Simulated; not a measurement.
**CsCaH3: a trial structure relaxed**

Where does CsCaH3 go from the start given, CeGa3Cu type (I4mm, No. 107)?

Computed with an electronic-structure code (DFT PBE, scalar-relativistic, plane waves, PAW, unless a step's input says otherwise).

2 further runs of the same task are left out: 2 that didn't finish.

**1. Starting point**

It takes space group I4mm (No. 107, tetragonal). The conventional cell has a = 4.298 Å, b = 4.298 Å, c = 10.557 Å, α = 90.00°, β = 90.00°, γ = 90.00°. Around Cs (site symmetry 4mm) lie 12 H at 3.27 to 3.41 Å and 4 Ca at 3.27 Å. Ca (site symmetry 4mm) is surrounded by 5 H at 2.41 to 2.59 Å. H (site symmetry 2mm) is surrounded by 6 H at 2.58 to 3.04 Å and 2 Ca at 2.59 Å and 4 Cs at 3.40 to 3.41 Å. 

Coordinates:

```cif
data_structure
_symmetry_space_group_name_H-M 'P 1'
_symmetry_Int_Tables_number 1
_cell_length_a 6.0908
_cell_length_b 6.0908
_cell_length_c 6.0908
_cell_angle_alpha 138.684
_cell_angle_beta 138.684
_cell_angle_gamma 59.857
_cell_volume 97.49
loop_
_atom_site_label
_atom_site_type_symbol
_atom_site_fract_x
_atom_site_fract_y
_atom_site_fract_z
_atom_site_occupancy
Cs1 Cs 0.13650 0.13650 0.00000 1
Ca1 Ca 0.52210 0.52210 0.00000 1
H1 H 0.88580 0.38580 0.50000 1
H2 H 0.38580 0.88580 0.50000 1
H3 H 0.75040 0.75040 0.00000 1
```

**2. A first look at the start**

input.yaml reads:

```yaml
crystal:
  lattice:
    - [-2.1487703638, 2.1487703638, 5.2785901667]
    - [2.1487703638, -2.1487703638, 5.2785901667]
    - [2.1487703638, 2.1487703638, -5.2785901667]
  atoms:
    - { symbol: Cs, position: [0.1365, 0.1365, 0.0] }
    - { symbol: Ca, position: [0.5221, 0.5221, 0.0] }
    - { symbol: H, position: [0.8858, 0.3858, 0.5] }
    - { symbol: H, position: [0.3858, 0.8858, 0.5] }
    - { symbol: H, position: [0.7504, 0.7504, 0.0] }
basis:
  ecutwfc: 420
kpoints:
  mp_grid: { grid: [6, 6, 6] }
hamiltonian:
  xc: pbe
scf:
  occupations: { method: gaussian, width: 0.1 }
  lower_state_search: "off"
output:
  forces: true
  stress: true
  eigenvalues: true
```

On the command line:

```console
$ dft run input.yaml --threads 1 --pin off --max-ram 2560MiB --backend cpu --events-out ev --progress --plain --runs-dir out
```

Output, cut to the lines that bear on the results:

```text
Warning: RAYON_NUM_THREADS=1 ignored (pool sized by the plan → 1); use --threads N
[...]
Pseudopotentials: kind: paw
Pseudopotential: Cs, paw, valence charge 9, recommended cutoff 420 eV (normal), Cs.paw
Pseudopotential: Ca, paw, valence charge 10, recommended cutoff 420 eV (normal), Ca.paw
Pseudopotential: H, paw, valence charge 1, recommended cutoff 420 eV (normal), H.paw
Functional definition: PBE
[...]
Crystal: 5 atoms, lattice volume = 97.490 Å³
Basis set: ecut = 420 eV, 1897 PW (Γ), FFT grids on a1+a3, a2+a3, a3, exchange–correlation on 60×60×90 points (8 copies of the dense FFT grid, shifted against one another)
Bands: 16, of which v1, the nominal top of the filled ones, is band 11 counted from 1 (10 counted from 0)
[...]
E sigma→0 (E₀):  -7533.755524 eV
Fermi energy:    5.053008 eV
[...]
--- Forces (eV/Å), atoms counted from 1 ---
  atom   1  Cs     0.00000000    -0.00000000     1.29519010
  atom   2  Ca    -0.00000000     0.00000000    -2.37947914
  atom   3  H      0.00000000     0.00000000     1.33181502
  atom   4  H      0.00000000     0.00000000     1.33181502
  atom   5  H     -0.00000000    -0.00000000    -1.57935868
[...]
--- Stress (GPa, compression-positive) ---
        3.170850       0.000000      -0.000000
        0.000000       3.170850       0.000000
       -0.000000       0.000000      -9.573746
  P = ⅓ Tr σ = -1.0773 GPa (-10.773 kbar)
--- Band table (eV; the first three rows and the last of 30) ---
  k-point 0: bands = ["-36.7529", "-18.1197", "-17.8294", "-17.8294", "-17.5784", "-4.7580", "-4.7580", "-4.7371", "0.7555", "3.8045", "4.0648", "6.0427", "6.5358", "7.2440", "7.9010"]
[...]
```

Wall time 4.3 s (1 thread of Arm Neoverse V2, shared host); peak memory 0.36 GiB.

The probe gives pressure -1.1 GPa, largest force 2.38 eV/Å, gap on this mesh 1.42 eV. Stress or forces are large, so a loose relaxation on a coarse mesh comes first.

[end of part 1 of 4]
